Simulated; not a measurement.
**Cd5HgSe6: a closer look at a trial structure**

Aim: for this structure of Cd5HgSe6, see whether it has a gap, which orbitals make up the states near it and how charge is shared, tighten the relaxation and compute its phonons.

Method: DFT PBE, scalar-relativistic, plane waves, PAW.

## (1) The starting structure

The structure is trigonal, space group P3m1 (No. 156). The conventional cell has a = 4.390 Å, b = 4.390 Å, c = 21.489 Å, α = 90.00°, β = 90.00°, γ = 120.00°. Cd (site symmetry 3m) has 4 Se at 2.68 to 2.69 Å in its first shell of neighbours. Cd (site symmetry 3m) is surrounded by 4 Se at 2.68 Å. Hg (site symmetry 3m) has 4 Se at 2.70 to 2.71 Å in its first shell of neighbours. Se (site symmetry 3m) is surrounded by 4 Cd at 2.68 to 2.69 Å. Only part of the 12 independent sites is listed.

Coordinates:

```
Cd Hg Se
1.0
     4.39002    0.00000    0.00000
    -2.19501    3.80187    0.00000
     0.00000    0.00000   21.48880
Cd Hg Se
5 1 6
Cartesian
  0.0000 0.0000 21.4771
  0.0000 2.5346 17.9056
  2.1950 1.2673 14.3343
  0.0000 0.0000 10.7591
  2.1950 1.2673 3.5573
  0.0000 2.5346 7.1711
  0.0000 2.5346 20.5896
  2.1950 1.2673 17.0183
  0.0000 0.0000 13.4460
  0.0000 2.5346 9.8766
  2.1950 1.2673 6.2419
  0.0000 0.0000 2.6726
```

The cell was relaxed beforehand at this level, from a generated guess; it is a trial structure. At a tolerance of 0.02 Å it has space group P3m1 (No. 156); it has 29.89 Å³/atom, an uncorrected energy of -0.56 eV/atom over the elements.

## (2) Bands, states and charges

The input, input.yaml:

```yaml
crystal:
  lattice:
    - [4.39001864, 0.0, 0.0]
    - [-2.19500932, 3.8018676653, 0.0]
    - [0.0, 0.0, 21.4888028]
  atoms:
    - { symbol: Cd, position: [0.0, 0.0, 0.999456] }
    - { symbol: Cd, position: [0.3333333333, 0.6666666667, 0.833253] }
    - { symbol: Cd, position: [0.6666666667, 0.3333333333, 0.667058] }
    - { symbol: Cd, position: [0.0, 0.0, 0.500686] }
    - { symbol: Cd, position: [0.6666666667, 0.3333333333, 0.16554] }
    - { symbol: Hg, position: [0.3333333333, 0.6666666667, 0.333712] }
    - { symbol: Se, position: [0.3333333333, 0.6666666667, 0.958155] }
    - { symbol: Se, position: [0.6666666667, 0.3333333333, 0.791959] }
    - { symbol: Se, position: [0.0, 0.0, 0.625719] }
    - { symbol: Se, position: [0.3333333333, 0.6666666667, 0.459617] }
    - { symbol: Se, position: [0.6666666667, 0.3333333333, 0.290472] }
    - { symbol: Se, position: [0.0, 0.0, 0.124373] }
basis:
  ecutwfc: 420
kpoints:
  mp_grid: { grid: [12, 12, 2] }
  band_path:
    path:
      - [[0.0, 0.0, 0.0], [0.5, 0.0, 0.0], [0.33333333, 0.33333333, 0.0], [0.0, 0.0, 0.0], [0.0, 0.0, 0.5], [0.5, 0.0, 0.5], [0.33333333, 0.33333333, 0.5], [0.0, 0.0, 0.5]]
      - [[0.5, 0.0, 0.5], [0.5, 0.0, 0.0]]
      - [[0.33333333, 0.33333333, 0.5], [0.33333333, 0.33333333, 0.0]]
    npoints: 10
hamiltonian:
  xc: pbe
scf:
  occupations: { method: gaussian, width: 0.01 }
  n_extra_bands: 30
output:
  forces: true
  stress: true
  eigenvalues: true
  populations: true
  dos: { projected: true, de: 0.02, nscf_kmesh: { grid: [15, 15, 3] } }
  bader: false
  write_density: true
  write_potential: true
  elf: true
  volumetric_format: npy
```

Command:

```bash
$ dft run input.yaml --threads 4 --pin off --max-ram 8192MiB --backend cpu --events-out ev --progress --plain --runs-dir out
```

What it wrote:

```text
Warning: RAYON_NUM_THREADS=4 ignored (pool sized by the plan → 4); use --threads N
scf.n_extra_bands = 30 over 108 filled bands (N_el = 216.0): the run solves 138 bands
Engine: dft, x86_64-unknown-linux-gnu
Pseudopotentials: kind: paw
Pseudopotential: Cd, paw, valence charge 20, recommended cutoff 420 eV (normal), Cd.paw
Pseudopotential: Hg, paw, valence charge 20, recommended cutoff 420 eV (normal), Hg.paw
Pseudopotential: Se, paw, valence charge 16, recommended cutoff 420 eV (normal), Se.paw
Functional definition: PBE
  parameter kappa = 0.804
  parameter beta = 0.06672455060314922
  exchange = pbe_x(kappa = kappa, mu = beta*pi^2/3)
  correlation = pbe_c(beta = beta)
Crystal: 12 atoms, lattice volume = 358.654 Å³
Basis set: ecut = 420 eV, 7061 PW (Γ), exchange–correlation on 60×60×288 points (8 copies of the dense FFT grid, shifted against one another)
Bands: 138, of which v1, the nominal top of the filled ones, is band 108 counted from 1 (107 counted from 0)
Symmetry: 6 space group operations
Space group: P3m1 (ITA 156), of the structure as read, at distance tolerance 7.1e-5 Å
k-points: 38 of 288 (time reversal used)
Non-local potential: Cd, projectors of the file, l = 0: 3, l = 1: 2, l = 2: 2, l = 3: 1
Non-local potential: Hg, projectors of the file, l = 0: 3, l = 1: 2, l = 2: 2, l = 3: 1
Non-local potential: Se, projectors of the file, l = 0: 2, l = 1: 2, l = 2: 3, l = 3: 1
PAW form: soft (Blöchl's): semilocal exchange-correlation on the pseudo side does not see the compensation charge
PAW one-centre angular grid: Cd, 590 points (default); XC on 64 Gauss nodes
PAW one-centre angular grid: Hg, 590 points (default); XC on 64 Gauss nodes
PAW one-centre angular grid: Se, 590 points (default); XC on 64 Gauss nodes
Initial density: superposition of atomic densities (neutral atoms: chi_scale 0, normalization atom), corrected by the library's trained network
Initial wavefunctions: pseudopotential atomic-orbital guess
Functional: x = pbe(κ = 0.804, μ = 0.2195149727645171), c = pbe(β = 0.06672455060314922)
SCF iter   1: F=—  HF=-87906.925537 eV  |F-HF|=—  |Δ(HF+E_count)|=         —  Δρ=1.20e-3  dr2=1.26e-2  ethr=1.77e-3  ⟨swp⟩=6.0  Hψ=19116  notcnv=0  defer=121
preconditioner: auto → Resta (q_TF=auto, 2.507 Å⁻¹)  ε∞=3.7  [insulator: Δε(μ)=0.056 eV  Ē_g=12.488 eV  σ=0.010 eV  W_gap=1.00  n_scr=94 (ndim 8)  ℏωp=20.4 eV  f_vac=0.219  D(μ)=0.00/eV (n_scr^D=0)  ε∞_Penn≈3.7]
SCF iter   2: F=—  HF=-87906.926761 eV  |F-HF|=—  |Δ(HF+E_count)|=   1.22e-3  Δρ=5.52e-4  dr2=2.10e-3  ethr=5.84e-6  ⟨swp⟩=2.0  Hψ=8364  notcnv=0  defer=870
SCF iter   3: F=—  HF=-87906.926985 eV  |F-HF|=—  |Δ(HF+E_count)|=   2.24e-4  Δρ=2.02e-4  dr2=2.96e-4  ethr=9.74e-7  ⟨swp⟩=2.0  Hψ=7186  notcnv=0  defer=870
SCF iter   4: F=—  HF=-87906.927192 eV  |F-HF|=—  |Δ(HF+E_count)|=   2.07e-4  Δρ=1.02e-4  dr2=5.67e-5  ethr=1.37e-7  ⟨swp⟩=2.0  Hψ=6592  notcnv=0  defer=870
SCF iter   5: F=—  HF=-87906.927629 eV  |F-HF|=—  |Δ(HF+E_count)|=   4.37e-4  Δρ=3.05e-5  dr2=9.44e-6  ethr=2.63e-8  ⟨swp⟩=2.0  Hψ=7704  notcnv=0  defer=870
SCF iter   6: F=—  HF=-87906.927633 eV  |F-HF|=—  |Δ(HF+E_count)|=   4.04e-6  Δρ=1.56e-5  dr2=1.03e-6  ethr=4.37e-9  ⟨swp⟩=2.0  Hψ=7566  notcnv=0  defer=870
SCF iter   7: F=-87906.927634 eV  HF=-87906.927634 eV  |F-HF|=1.66e-7  |Δ(HF+E_count)|=   1.02e-6  Δρ=4.79e-6  dr2=9.77e-8  ethr=4.63e-11  ⟨swp⟩=13.2  Hψ=41657  notcnv=0
SCF 1 converged in 7 iterations: F = -87906.927634 eV  dr2 = 9.77e-8
NSCF: frozen V_eff on 93 k-points
NSCF: frozen V_eff on 73 k-points
SCF converged after 7 iterations
Free energy (F): -87906.927634 eV
Harris-Foulkes:  -87906.927634 eV  (|F-HF|=1.66e-7)
Internal energy: -87906.927634 eV  (E = F + TS)
E sigma→0 (E₀):  -87906.927634 eV
Fermi energy:    6.985077 eV
--- Per-component energies (eV) ---
  E_band       = -5475.363694
  E_kinetic    = 3834.058829
  E_local      = -38505.164473  (includes V_loc(G=0)·N_el)
  E_nonlocal   = -3332.937108
  E_hartree    = 18157.123943
  E_xc         = -1726.034463
  E_vxc        = -1954.905259  (∫ρ·V_xc dr)
  E_paw        = -41830.430671  (= ΣΔE_a)
  E_vpaw       = -1830.673163  (= ΣTr[D̂ρ^β])
  E_aug_tail   = -0.002769  (compensation charges beyond the density's cutoff)
  E_ewald      = -24503.540921
  E_smearing   = -0.000000  (= −TS)
  E_closure    = -0.000000  (closes the sum)
  Σ components = -87906.927634   (vs F -87906.927634, Δ=0.00e0)
--- Forces (eV/Å), atoms counted from 1 ---
  atom   1  Cd     0.00000000    -0.00000000    -0.00048462
  atom   2  Cd     0.00000000    -0.00000000    -0.00028050
  atom   3  Cd     0.00000000    -0.00000000    -0.00037735
  atom   4  Cd     0.00000000    -0.00000000    -0.00069230
  atom   5  Cd     0.00000000    -0.00000000    -0.00024411
  atom   6  Hg     0.00000000    -0.00000000    -0.00063623
  atom   7  Se     0.00000000     0.00000000     0.00027926
  atom   8  Se     0.00000000     0.00000000     0.00035298
  atom   9  Se     0.00000000     0.00000000     0.00052180
  atom  10  Se     0.00000000     0.00000000    -0.00037746
  atom  11  Se     0.00000000     0.00000000     0.00171274
  atom  12  Se     0.00000000     0.00000000     0.00016721
  max |Σ_I F_I| component: 5.86e-5 eV/Å
--- Stress (GPa, compression-positive) ---
       -0.000922       0.000000      -0.000000
        0.000000      -0.000922      -0.000000
       -0.000000       0.000000       0.001578
  P = ⅓ Tr σ = -0.0001 GPa (-0.001 kbar)
--- Band table (eV; the first three rows and the last of 38) ---
  k-point 0: bands = ["-106.9886", "-94.7687", "-94.7673", "-94.7647", "-94.7614", "-94.7556", "-55.8388", "-55.8360", "-55.8359", "-55.8359", "-55.8355", "-55.8355", "-55.8333", "-55.8330", "-55.8330", "-55.8300", "-55.8297", "-55.8297", "-55.8239", "-55.8239", "-55.8237", "-55.4583", "-55.4583", "-55.4566", "-40.0129", "-40.0129", "-39.9931", "-39.9931", "-39.9886", "-39.8668", "-39.8588", "-39.8588", "-39.8405", "-39.8405", "-39.7919", "-39.7919", "-39.7912", "-39.7889", "-39.7889", "-39.7853", "-39.7853", "-39.7846", "-39.7831", "-39.7831", "-39.7824", "-39.7823", "-39.7823", "-39.7806", "-39.7806", "-39.7802", "-39.7800", "-39.7800", "-39.7777", "-39.7777", "-5.6081", "-5.4831", "-5.4510", "-5.3215", "-5.2871", "-5.2113", "-0.9832", "-0.9832", "-0.9670", "-0.9636", "-0.9636", "-0.9423", "-0.9423", "-0.9232", "-0.9232", "-0.9115", "-0.9115", "-0.9089", "-0.7872", "-0.6819", "-0.6819", "-0.6740", "-0.6740", "-0.6692", "-0.6692", "-0.6624", "-0.6624", "-0.6540", "-0.6540", "-0.6485", "-0.4877", "0.5620", "0.5620", "0.8157", "1.0779", "1.0779", "2.5887", "3.3129", "3.5558", "4.9877", "5.2590", "6.1060", "6.1060", "6.2370", "6.2370", "6.3120", "6.3120", "6.5704", "6.5704", "6.6627", "6.6627", "6.8437", "6.9415", "6.9415", "7.0279", "8.2533", "8.5492", "8.8818", "9.0607", "9.0664", "12.3875", "12.4402", "12.7050", "12.7050", "12.7180", "12.9880", "12.9880", "13.0228", "13.0228", "13.1213", "13.1938", "13.1938", "13.2104", "13.2279", "13.2279", "13.3815", "13.3815", "14.0028", "16.1171", "16.4940", "16.5124", "16.5903", "16.8659", "16.8659"]
  k-point 1: bands = ["-106.9886", "-94.7687", "-94.7673", "-94.7647", "-94.7614", "-94.7556", "-55.8388", "-55.8360", "-55.8359", "-55.8359", "-55.8355", "-55.8355", "-55.8333", "-55.8330", "-55.8330", "-55.8300", "-55.8297", "-55.8297", "-55.8239", "-55.8239", "-55.8238", "-55.4583", "-55.4583", "-55.4566", "-40.0129", "-40.0129", "-39.9931", "-39.9931", "-39.9886", "-39.8668", "-39.8588", "-39.8588", "-39.8405", "-39.8405", "-39.7919", "-39.7919", "-39.7912", "-39.7889", "-39.7889", "-39.7853", "-39.7853", "-39.7846", "-39.7831", "-39.7831", "-39.7824", "-39.7823", "-39.7823", "-39.7806", "-39.7806", "-39.7802", "-39.7800", "-39.7800", "-39.7777", "-39.7777", "-5.6062", "-5.5044", "-5.4026", "-5.3734", "-5.2544", "-5.2212", "-0.9830", "-0.9830", "-0.9698", "-0.9642", "-0.9642", "-0.9415", "-0.9415", "-0.9237", "-0.9237", "-0.9114", "-0.9114", "-0.8997", "-0.8009", "-0.6819", "-0.6819", "-0.6740", "-0.6740", "-0.6690", "-0.6690", "-0.6627", "-0.6627", "-0.6538", "-0.6538", "-0.6381", "-0.4907", "0.5620", "0.5620", "0.8133", "1.0779", "1.0779", "2.7124", "2.9522", "4.0948", "4.3606", "5.9179", "6.1236", "6.1236", "6.1778", "6.1807", "6.1807", "6.3983", "6.3983", "6.4864", "6.4864", "6.7045", "6.7045", "6.9360", "6.9360", "7.5897", "7.9074", "8.6492", "8.9352", "9.0230", "9.0697", "12.5263", "12.5731", "12.6018", "12.6611", "12.7749", "12.7749", "12.8162", "12.8162", "13.1734", "13.1734", "13.1847", "13.1847", "13.1988", "13.1988", "13.3727", "13.3727", "13.7311", "13.7798", "16.3098", "16.4938", "16.5813", "16.7149", "16.7784", "16.8073"]
  k-point 2: bands = ["-106.9886", "-94.7687", "-94.7673", "-94.7647", "-94.7614", "-94.7556", "-55.8388", "-55.8360", "-55.8359", "-55.8359", "-55.8355", "-55.8355", "-55.8333", "-55.8330", "-55.8330", "-55.8300", "-55.8297", "-55.8297", "-55.8239", "-55.8239", "-55.8237", "-55.4583", "-55.4583", "-55.4566", "-40.0129", "-40.0129", "-39.9931", "-39.9931", "-39.9886", "-39.8668", "-39.8588", "-39.8588", "-39.8405", "-39.8405", "-39.7920", "-39.7919", "-39.7912", "-39.7889", "-39.7889", "-39.7853", "-39.7853", "-39.7846", "-39.7831", "-39.7831", "-39.7824", "-39.7823", "-39.7823", "-39.7806", "-39.7806", "-39.7802", "-39.7800", "-39.7800", "-39.7777", "-39.7777", "-5.5877", "-5.4653", "-5.4344", "-5.3090", "-5.2756", "-5.2022", "-0.9762", "-0.9696", "-0.9632", "-0.9564", "-0.9483", "-0.9343", "-0.9340", "-0.9166", "-0.9144", "-0.9062", "-0.9021", "-0.8974", "-0.7801", "-0.6885", "-0.6836", "-0.6827", "-0.6753", "-0.6744", "-0.6679", "-0.6645", "-0.6619", "-0.6609", "-0.6521", "-0.6190", "-0.4729", "0.5708", "0.5766", "0.8259", "1.0732", "1.0783", "2.6238", "3.3218", "3.5636", "4.8941", "5.1419", "5.8270", "5.9148", "6.0372", "6.0800", "6.1131", "6.1265", "6.3095", "6.3497", "6.4475", "6.5575", "6.6483", "6.7976", "6.8794", "7.7280", "8.5422", "8.8101", "9.1784", "9.3599", "9.3712", "12.0710", "12.2689", "12.5371", "12.6737", "12.8047", "12.8143", "12.8940", "12.9855", "12.9868", "13.1607", "13.2152", "13.2493", "13.2725", "13.2873", "13.3877", "13.4033", "13.5606", "14.0710", "16.0300", "16.4081", "16.4655", "16.5368", "16.7582", "16.8694"]
  k-point 37: bands = ["-106.9886", "-94.7687", "-94.7673", "-94.7647", "-94.7614", "-94.7556", "-55.8388", "-55.8360", "-55.8360", "-55.8359", "-55.8356", "-55.8356", "-55.8333", "-55.8331", "-55.8330", "-55.8300", "-55.8298", "-55.8297", "-55.8240", "-55.8240", "-55.8237", "-55.4584", "-55.4584", "-55.4566", "-40.0129", "-40.0129", "-39.9931", "-39.9931", "-39.9886", "-39.8668", "-39.8589", "-39.8588", "-39.8405", "-39.8405", "-39.7920", "-39.7920", "-39.7912", "-39.7889", "-39.7889", "-39.7854", "-39.7853", "-39.7845", "-39.7831", "-39.7831", "-39.7823", "-39.7823", "-39.7822", "-39.7806", "-39.7806", "-39.7802", "-39.7800", "-39.7800", "-39.7777", "-39.7777", "-5.2127", "-5.1556", "-5.1309", "-5.1255", "-5.1232", "-5.1180", "-0.8624", "-0.8610", "-0.8608", "-0.8565", "-0.8431", "-0.8358", "-0.8323", "-0.8258", "-0.8247", "-0.7620", "-0.7072", "-0.7037", "-0.7027", "-0.7016", "-0.6979", "-0.6771", "-0.6670", "-0.6650", "-0.6631", "-0.6602", "-0.4278", "-0.3143", "-0.3106", "-0.3079", "-0.3053", "0.7297", "0.9598", "0.9889", "1.0573", "1.3921", "2.3330", "3.0279", "3.0294", "3.0344", "3.0460", "3.0614", "4.5135", "4.5422", "4.5423", "4.5547", "4.5911", "4.7156", "5.5039", "5.5090", "5.5101", "5.5436", "5.5617", "5.6133", "9.9896", "10.7736", "10.7760", "10.7781", "10.8099", "10.8474", "12.0898", "12.1812", "12.1881", "12.2082", "12.2384", "12.3058", "13.5400", "13.5836", "13.6015", "13.6106", "13.6441", "13.6600", "15.0192", "15.0279", "15.0293", "15.0579", "15.0936", "15.2102", "15.6232", "15.6279", "15.6324", "15.6333", "15.6828", "15.8604"]
--- Löwdin populations: 12 sites ---
  site symbol       q [e]
     0     Cd     18.7903
     1     Cd     18.7899
     2     Cd     18.7904
     3     Cd     18.7899
     4     Cd     18.7901
     5     Hg     18.9652
     6     Se     17.0233
     7     Se     17.0231
     8     Se     17.0218
     9     Se     16.9767
    10     Se     16.8812
    11     Se     17.0206
  spilling = 0.005266 (of n_electrons = 216.000000)
```

Wall time 2.8 min (4 threads of Intel Xeon Platinum 8488C (Sapphire Rapids), shared host); peak memory 3.4 GiB.

By site:

| atom | Löwdin electrons |
| --- | --- |
| Cd1 | 18.79 |
| Cd2 | 18.79 |
| Cd3 | 18.79 |
| Cd4 | 18.79 |
| Cd5 | 18.79 |
| Hg6 | 18.97 |
| Se7 | 17.02 |
| Se8 | 17.02 |
| Se9 | 17.02 |
| Se10 | 16.98 |
| Se11 | 16.88 |
| Se12 | 17.02 |

The Löwdin counts miss 1.14 of the 216 electrons, which the atomic orbitals do not span, so they are no charges.

From bands.tsv, the levels nearest the gap at the path's corners, in eV from the valence-band top:

| point | band 105 | band 106 | band 107 | band 108 | band 109 | band 110 | band 111 | band 112 |
| --- | --- | --- | --- | --- | --- | --- | --- | --- |
| Γ | -0.28 | -0.10 | 0.00 | 0.00 | 0.09 | 1.31 | 1.61 | 1.94 |
| M | -1.13 | -1.05 | -0.79 | -0.78 | 1.92 | 2.79 | 3.07 | 3.12 |
| K | -1.52 | -1.31 | -1.29 | -1.26 | 3.02 | 3.67 | 3.69 | 3.88 |
| Γ | -0.28 | -0.10 | 0.00 | 0.00 | 0.09 | 1.31 | 1.61 | 1.94 |
| A | -0.24 | -0.24 | -0.01 | -0.01 | 0.65 | 0.97 | 1.71 | 1.99 |
| L | -1.10 | -1.01 | -0.93 | -0.81 | 2.09 | 2.46 | 3.22 | 3.25 |
| H | -1.43 | -1.40 | -1.38 | -1.33 | 3.05 | 3.83 | 3.83 | 3.84 |
| A | -0.24 | -0.24 | -0.01 | -0.01 | 0.65 | 0.97 | 1.71 | 1.99 |
| L | -1.10 | -1.01 | -0.93 | -0.81 | 2.09 | 2.46 | 3.22 | 3.25 |
| M | -1.13 | -1.05 | -0.79 | -0.78 | 1.92 | 2.79 | 3.07 | 3.12 |
| H | -1.43 | -1.40 | -1.38 | -1.33 | 3.05 | 3.83 | 3.83 | 3.84 |
| K | -1.52 | -1.31 | -1.29 | -1.26 | 3.02 | 3.67 | 3.69 | 3.88 |

Highest filled and lowest empty level along the path:

```
distance (1/Å)  highest filled (eV)  lowest empty (eV)
          0.00                 0.00               0.09
          0.33                -0.30               1.67
          0.66                -0.71               1.97
          0.92                -0.82               2.07
          1.11                -1.06               2.78
          1.30                -1.26               3.02
          1.69                -0.55               2.54
          2.07                -0.10               1.06
          2.29                 0.00               0.18
          2.35                 0.00               0.47
          2.40                -0.01               0.65
          2.73                -0.29               1.64
          3.06                -0.74               2.02
          3.33                -0.85               2.21
          3.52                -1.03               2.78
          3.71                -1.33               3.05
          4.09                -0.66               2.54
          4.47                -0.15               1.24
          4.68                -0.81               2.08
          4.73                -0.79               1.99
          4.79                -0.78               1.92
          4.84                -1.32               3.05
          4.90                -1.28               3.03
          4.95                -1.26               3.02
```

States per cell in windows of 1 eV, from dos.tsv and pdos.tsv (zero at the valence-band top):

```
from  to  total  Cd 5s  Cd 4d  Hg 5d  Se 4p
  -7  -6   4.88   0.02   0.05   4.33   0.42
  -6  -5   5.12   0.02   0.04   4.83   0.14
  -5  -4   2.61   0.35   0.03   0.09   1.46
  -4  -3   7.56   2.28   0.18   0.11   4.54
  -3  -2   5.56   0.36   0.18   0.08   4.56
  -2  -1  13.70   0.20   0.42   0.18  12.24
  -1   0   6.57   0.03   0.24   0.16   5.91
   0   1   0.07   0.02   0.00   0.00   0.03
   1   2   0.80   0.24   0.00   0.00   0.28
   2   3   3.81   1.34   0.01   0.01   1.23
   3   4   7.55   2.74   0.01   0.01   1.86
   4   5   4.75   0.74   0.01   0.00   0.66
   5   6   6.98   0.23   0.01   0.00   0.36
```

A further 170 or so states lie below the table's range.

Density in a lattice plane of the grid's cell (edges 4.39 and 21.49 Å, at 0.667 of the third edge), which holds Cd and Hg and Se.

Ten even steps from '0' (0.01 e/Å³) to '9' (28.54 e/Å³):
```
009000
000000
005000
001000
000000
000000
000000
000000
000000
000000
009000
000000
003000
001000
000000
000000
000000
000000
000000
000000
```
Columns run along the first of these edges and rows up along the second, over one cell in 6 and 20 even steps from the bottom left corner. Atoms in the plane (fractional): Cd at (0.33, 0.83), Hg at (0.33, 0.33), Se at (0.33, 0.96), Se at (0.33, 0.46).

ELF in the same plane.

Values, 12 rows by 6 columns:
```
0.27 0.74 0.82 0.74 0.28 0.03
0.20 0.42 0.89 0.42 0.22 0.47
0.27 0.07 0.07 0.08 0.27 0.42
0.22 0.08 0.01 0.08 0.21 0.22
0.27 0.03 0.01 0.03 0.27 0.46
0.22 0.73 0.76 0.74 0.22 0.17
0.23 0.69 0.79 0.69 0.24 0.02
0.21 0.47 0.74 0.47 0.23 0.36
0.25 0.08 0.12 0.08 0.25 0.42
0.21 0.08 0.01 0.07 0.21 0.21
0.29 0.03 0.01 0.03 0.28 0.48
0.21 0.73 0.77 0.74 0.21 0.17
```
Columns run along the first of these edges and rows up along the second, over one cell in 6 and 12 even steps from the bottom left corner. Atoms in the plane (fractional): Cd at (0.33, 0.83), Hg at (0.33, 0.33), Se at (0.33, 0.96), Se at (0.33, 0.46).

Both are smooth fields of the valence electrons: close to the nuclei they are not physical.

The highest ELF values outside the cores: 0.83 in the shell around Se, 0.9 Å from Se.

(Continued in part 2 of 4.)
